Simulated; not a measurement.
This script drives the Python package of the program (0.2.0).

Contents of `c3h5nsi.xyz`:
```text
10

Si   -1.53840   -0.49240    0.23870
C     0.15010   -0.30300    0.71230
C     1.05180    0.24200   -0.04880
C     1.96390    0.85990   -0.99350
N     2.43280    0.46820    0.05940
H    -2.44980    0.29660    1.18680
H    -1.96470   -1.87160    0.20490
H    -1.74700    0.14750   -1.13330
H     0.41600   -0.67520    1.73100
H     1.76840    1.27690   -1.95460
```

The script, `c3h5nsi_bde.py`:
```python
'''Cost of removing each kind of hydrogen from C3H5NSi, fragments frozen.'''

import dft as az

BASIS = '6-31G*'
FUNCTIONAL = 'cam_b3lyp'


def energy_of(molecule, charge=0, unpaired=0):
    calc = molecule.calculation().basis(gaussian=BASIS).functional(FUNCTIONAL)
    if charge:
        calc = calc.charge(charge)
    if unpaired:
        calc = calc.spin('collinear', total=unpaired)
    return calc.run(threads=1).report['free_energy_ev']

def without(molecule, index):
    rest = az.Crystal.molecule()
    for i, site in enumerate(molecule.cartesian_sites):
        if i != index:
            rest = rest.atom(site.symbol, site.position_ang)
    return rest


def main() -> None:
    molecule = az.Crystal.molecule_from_extxyz('c3h5nsi.xyz')

    whole = energy_of(molecule, 0)
    hydrogen = energy_of(az.Crystal.molecule().atom('H', (0, 0, 0)), 0, 1)
    print(f'E(molecule) = {whole:.5f} eV, E(H) = {hydrogen:.5f} eV')
    for index in [7, 8, 9]:
        radical = energy_of(without(molecule, index), 0, 1)
        print(f'H{index}: homolysis {(radical + hydrogen - whole):.3f} eV')


if __name__ == '__main__':
    main()
```

It is started by `python c3h5nsi_bde.py`. How long does it take on 1 thread of Intel(R) Xeon(R) Platinum 8488C (Sapphire Rapids) (shared host), and how much memory does it need?

It took about 16 s, with a peak of 0.31 GiB, for 5 runs of the engine.

Output of `python c3h5nsi_bde.py`:
```text
E(molecule) = -12552.75019 eV, E(H) = -13.51936 eV
H7: homolysis 4.166 eV
H8: homolysis 4.728 eV
H9: homolysis 4.049 eV
```

Total energies depend on the basis set; only differences at equal settings carry meaning. The geometry is a force-field or estimated start, not a minimum of this method, and the basis set is short of its limit. All parts are taken at fixed geometry, without zero-point energy.

(Lines on the test bed's own set-up are left out of the output.)
